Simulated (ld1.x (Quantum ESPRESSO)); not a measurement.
**Pseudopotential generation for cobalt: PAW, PBEsol**

Do these settings give a usable potential? It is generated, then checked for transferability, scattering, ghosts and hardness.

The numbers are computed with ld1.x (Quantum ESPRESSO) 7.5 (PBEsol, scalar-relativistic, spin-unpolarised reference atom).

## (1) Settings

Typed settings, in words:

```
element                 : cobalt (Co, Z = 27)
type                    : PAW
frozen core             : [Ne]
valence charge          : 17
reference configuration : 3s2 3p6 3d7 4s2 4p0
partial waves           : 3s (bound): rcut 1.05, rcutus 1.25 bohr; 4s (bound): rcut 1.05, rcutus 1.25 bohr; 3p (bound): rcut 1.40, rcutus 1.55 bohr; 4p (bound, empty): rcut 1.40, rcutus 1.55 bohr; 3d (bound): rcut 0.85, rcutus 0.90 bohr; 3d channel at -0.15 Ry: rcut 0.85, rcutus 0.90 bohr; 4f channel at -0.05 Ry: rcut 1.30, rcutus 1.50 bohr; 4f channel at 0.8 Ry: rcut 1.30, rcutus 1.50 bohr
local potential         : all-electron potential smoothed inside 1.25 bohr (lloc = -2)
core correction         : not asked for
augmentation charge     : PSQ, inside the norm-conserving radii
```

The nodes and maxima of the atom's own shells, from an earlier all-electron run, set the scale for the radii.

All-electron outer shells of the reference configuration (PBEsol, scalar-relativistic, ld1.x):

```csv
shell,level (eV),outermost node (bohr),outermost maximum (bohr)
2s,-898.08,0.08,0.21
2p,-769.45,–,0.17
3s,-102.14,0.31,0.66
3p,-65.51,0.28,0.68
3d,-8.23,–,0.66
4s,-5.49,0.96,2.32
4p,-1.25,1.05,3.21
```

## (2) Generating the potential

Co.in

```
 &input
   title='Co', zed=27., rel=1, dft='PBESOL', iswitch=3,
   config='[Ar] 3d7 4s2 4p0 4f-2',
   nld=4, rlderiv=1.70, eminld=-10.0, emaxld=5.0, deld=0.04
 /
 &inputp
   pseudotype=3, lpaw=.true., tm=.true., lloc=-2, rcloc=1.25,
   nlcc=.false.,
   which_augfun='PSQ', rmatch_augfun_nc=.true.,
   file_pseudopw='Co.UPF', file_wfcaegen='ae.wfc', file_wfcncgen='nc.wfc', file_beta='beta', file_chi='chi', file_wfcusgen='us.wfc'
 /
8
3S  1  0   2.00   0.00  1.05  1.25  0.0
4S  2  0   2.00   0.00  1.05  1.25  0.0
3P  2  1   6.00   0.00  1.40  1.55  0.0
4P  3  1   0.00   0.00  1.40  1.55  0.0
3D  3  2   7.00   0.00  0.85  0.90  0.0
3D  3  2   0.00  -0.15  0.85  0.90  0.0
4F  4  3  -2.00  -0.05  1.30  1.50  0.0
4F  4  3  -2.00   0.80  1.30  1.50  0.0
 &test
   configts(1)='3s2 3p6 3d7 4s2 4p0'
 /
```

Run with:

```
$ ld1.x < Co.in > Co.out
```

The output, Co.out (without the banner and most projector matrices):

```text
     Program LD1 v.7.5
     --------------------------- All-electron run ----------------------------

     Co
     scalar relativistic calculation

     atomic number is 27.00
     dft =PBESOL   lsd =0 sic =0 latt =0  beta=0.20 tr2=1.0E-14
     Exchange-correlation= PBESOL
                           (   1   4  10   8   0   0   0)
     mesh =1193 r(mesh) =  99.89935 a.u. xmin = -7.00 dx = 0.01250
     1 Ry =  13.60569312 eV, c = 137.03599908

     n l     nl                  e(Ry)          e(Ha)          e(eV)
     1 0     1S 1( 2.00)      -557.5279      -278.7639     -7585.5535
     2 0     2S 1( 2.00)       -66.0073       -33.0036      -898.0745
     2 1     2P 1( 6.00)       -56.5538       -28.2769      -769.4538
     3 0     3S 1( 2.00)        -7.5070        -3.7535      -102.1374
     3 1     3P 1( 6.00)        -4.8149        -2.4075       -65.5103
     3 2     3D 1( 7.00)        -0.6049        -0.3024        -8.2295
     4 0     4S 1( 2.00)        -0.4034        -0.2017        -5.4889
     4 1     4P 1( 0.00)        -0.0917        -0.0458        -1.2473

     final scf error:  1.3E-15 reached in  29 iterations

     Etot =   -2783.805460 Ry,   -1391.902730 Ha,  -37875.602796 eV

     Ekin =    2819.428734 Ry,    1409.714367 Ha,   38360.282133 eV
     Encl =   -6671.587230 Ry,   -3335.793615 Ha,  -90771.568499 eV
     Eh   =    1184.439232 Ry,     592.219616 Ha,   16115.116720 eV
     Exc  =    -116.086195 Ry,     -58.043098 Ha,   -1579.433151 eV

     normalization and overlap integrals

     s(1S/1S) =  1.000000  <r> =   0.0562  <r2> =    0.0043  r(max) =   0.0366
     s(2S/2S) =  1.000000  <r> =   0.2557  <r2> =    0.0772  r(max) =   0.2131
     s(2P/2P) =  1.000000  <r> =   0.2251  <r2> =    0.0622  r(max) =   0.1723
     s(3S/3S) =  1.000000  <r> =   0.7743  <r2> =    0.6927  r(max) =   0.6648
     s(3P/3P) =  1.000000  <r> =   0.8165  <r2> =    0.7877  r(max) =   0.6816
     s(3D/3D) =  1.000000  <r> =   1.0715  <r2> =    1.5579  r(max) =   0.6648
     s(4S/4S) =  1.000000  <r> =   2.8807  <r2> =    9.6862  r(max) =   2.3202
     s(4P/4P) =  1.000000  <r> =   4.3669  <r2> =   23.2167  r(max) =   3.2113

     ------------------------ End of All-electron run ------------------------

     --------------------- Generating PAW atomic setup --------------------

      Generating local potential from pseudized AE potential:
      Matching radius rcloc =   1.2500
      Enforcing V''(0)=0 (lloc=-2)

      Local pseudo, rcloc= 1.258 Estimated cut-off energy=    20.09 Ry

      Computing core charge for PAW:

       r > 0.37 : true rho core
       r < 0.37 : rho core = a sin(br)/r    a=  55.37  b=   7.11

      Integrated core pseudo-charge :   3.91
      Wfc-us  3S rcutus= 1.258  Estimated cut-off energy=    34.05 Ry
      Wfc-us  4S rcutus= 1.258  Estimated cut-off energy=    69.16 Ry
      Wfc-us  3P rcutus= 1.536  Estimated cut-off energy=    36.43 Ry
      Wfc-us  4P rcutus= 1.536  Estimated cut-off energy=    69.07 Ry
      Wfc-us  3D rcutus= 0.909  Estimated cut-off energy=   136.90 Ry
      Wfc-us  3D rcutus= 0.909  Estimated cut-off energy=   138.37 Ry
      Wfc-us  4F rcutus= 1.498  Estimated cut-off energy=    61.73 Ry
      Wfc-us  4F rcutus= 1.498  Estimated cut-off energy=    62.32 Ry

     Required augmentation: PSQ   radius:    1.550000

     Q pseudized with Bessel functions
     Expected ecutrho=     826.7126 due to l1=  2   l2=  3

     Estimated PAW energy = -373.599375 Ryd

     The PAW screened D coefficients
    -1.16687     0.23731     0.00000     0.00000     0.00000     0.00000
     0.00000     0.00000
     0.23731    -0.10742     0.00000     0.00000     0.00000     0.00000
     0.00000     0.00000
     0.00000     0.00000    -4.33140    -0.46625     0.00000     0.00000
     0.00000     0.00000
     0.00000     0.00000    -0.46625    -0.74347     0.00000     0.00000
     0.00000     0.00000
     0.00000     0.00000     0.00000     0.00000    -5.47407    -3.89200
     0.00000     0.00000
     0.00000     0.00000     0.00000     0.00000    -3.89200    -2.76708
     0.00000     0.00000
     0.00000     0.00000     0.00000     0.00000     0.00000     0.00000
    -0.05557    -0.06025
     0.00000     0.00000     0.00000     0.00000     0.00000     0.00000
    -0.06025    -0.06471

     The PAW descreened D coefficients (US)
    -3.60418    -1.44471     0.00000     0.00000     0.00000     0.00000
     0.00000     0.00000
    -1.44471    -1.01621     0.00000     0.00000     0.00000     0.00000
     0.00000     0.00000
     0.00000     0.00000     0.66104    -1.22440     0.00000     0.00000
     0.00000     0.00000
     0.00000     0.00000    -1.22440    -1.84873     0.00000     0.00000
     0.00000     0.00000
     0.00000     0.00000     0.00000     0.00000    -3.89474    -2.74317
     0.00000     0.00000
     0.00000     0.00000     0.00000     0.00000    -2.74317    -1.93132
     0.00000     0.00000
     0.00000     0.00000     0.00000     0.00000     0.00000     0.00000
    -0.01083    -0.01236
     0.00000     0.00000     0.00000     0.00000     0.00000     0.00000
    -0.01236    -0.01339

     ------------------- End of pseudopotential generation -------------------

     [... the all-electron block is printed once more ...]


     Computing logarithmic derivative in   1.70819
     Computing logarithmic derivative in   1.70819
     Computing the partial wave expansion
     R is outside the sphere for l=    0 j= 0.00
     R is outside the sphere for l=    0 j= 0.00
     R is outside the sphere for l=    1 j= 0.00
     R is outside the sphere for l=    1 j= 0.00
     R is outside the sphere for l=    2 j= 0.00
     R is outside the sphere for l=    2 j= 0.00
     R is outside the sphere for l=    3 j= 0.00
     R is outside the sphere for l=    3 j= 0.00

     ---------------------- Testing the pseudopotential ----------------------

     Co
     scalar relativistic calculation

     atomic number is 27.00   valence charge is 17.00
     dft = SLA  PW   PSX  PSC   lsd =0 sic =0 latt =0  beta=0.20 tr2=1.0E-14
     mesh =1193 r(mesh) =  99.89935 xmin = -7.00 dx = 0.01250

     n l     nl             e AE (Ry)        e PS (Ry)    De AE-PS (Ry)
     1 0     3S   1( 2.00)       -7.50696       -7.50691       -0.00005
     2 1     3P   1( 6.00)       -4.81492       -4.81488       -0.00004
     3 2     3D   1( 7.00)       -0.60486       -0.60483       -0.00003
     2 0     4S   1( 2.00)       -0.40343       -0.40342       -0.00001
     3 1     4P   1( 0.00)       -0.09167       -0.09167       -0.00000

     eps = 9.2E-15  iter =  6

     Etot =   -2783.805460 Ry,   -1391.902730 Ha,  -37875.602796 eV
     Etotps =  -373.599380 Ry,    -186.799690 Ha,   -5083.078521 eV

     Ekin =     327.817893 Ry,     163.908947 Ha,    4460.189657 eV
     Encl =    -836.465436 Ry,    -418.232718 Ha,  -11380.692026 eV
     Ehrt =     251.134486 Ry,     125.567243 Ha,    3416.858743 eV
     Ecxc =    -116.086324 Ry,     -58.043162 Ha,   -1579.434895 eV

     ---------------------- End of pseudopotential test ----------------------
```

It took 4.3 s on 1 thread of Intel Xeon Platinum 8488C, shared host. This counts the later configuration tests of the new file too.

Partial waves on a coarse radial grid (AE all-electron, PS pseudo):

```
r (bohr)    4s AE    4s PS   3d AE   3d PS
   0.078   0.0152  -0.1516  0.0458  0.0064
   0.155   0.1618  -0.2872  0.2027  0.0475
   0.232   0.1216  -0.3971  0.4056  0.1440
   0.310  -0.0089  -0.4732  0.5982  0.2973
   0.388  -0.1397  -0.5095  0.7504  0.4842
   0.465  -0.2295  -0.5065  0.8554  0.6669
   0.542  -0.2710  -0.4693  0.9186  0.8148
   0.620  -0.2693  -0.4041  0.9477  0.9081
   0.698  -0.2343  -0.3201  0.9503  0.9434
   0.775  -0.1775  -0.2277  0.9345  0.9358
   0.852  -0.1075  -0.1331  0.9064  0.9068
   0.930  -0.0300  -0.0404  0.8702  0.8702
   1.008   0.0491   0.0463  0.8293  0.8293
   1.085   0.1253   0.1251  0.7868  0.7868
   1.162   0.1976   0.1977  0.7437  0.7437
   1.240   0.2655   0.2655  0.7005  0.7005
   1.318   0.3272   0.3272  0.6585  0.6585
   1.395   0.3818   0.3818  0.6186  0.6186
   1.472   0.4301   0.4301  0.5806  0.5806
   1.550   0.4729   0.4729  0.5440  0.5440
   1.628   0.5097   0.5097  0.5096  0.5096
   1.705   0.5406   0.5406  0.4777  0.4777
   1.782   0.5665   0.5665  0.4477  0.4477
   1.860   0.5879   0.5879  0.4192  0.4192
   1.938   0.6050   0.6050  0.3926  0.3926
   2.015   0.6181   0.6181  0.3681  0.3681
```

(Continued in part 2 of 2.)
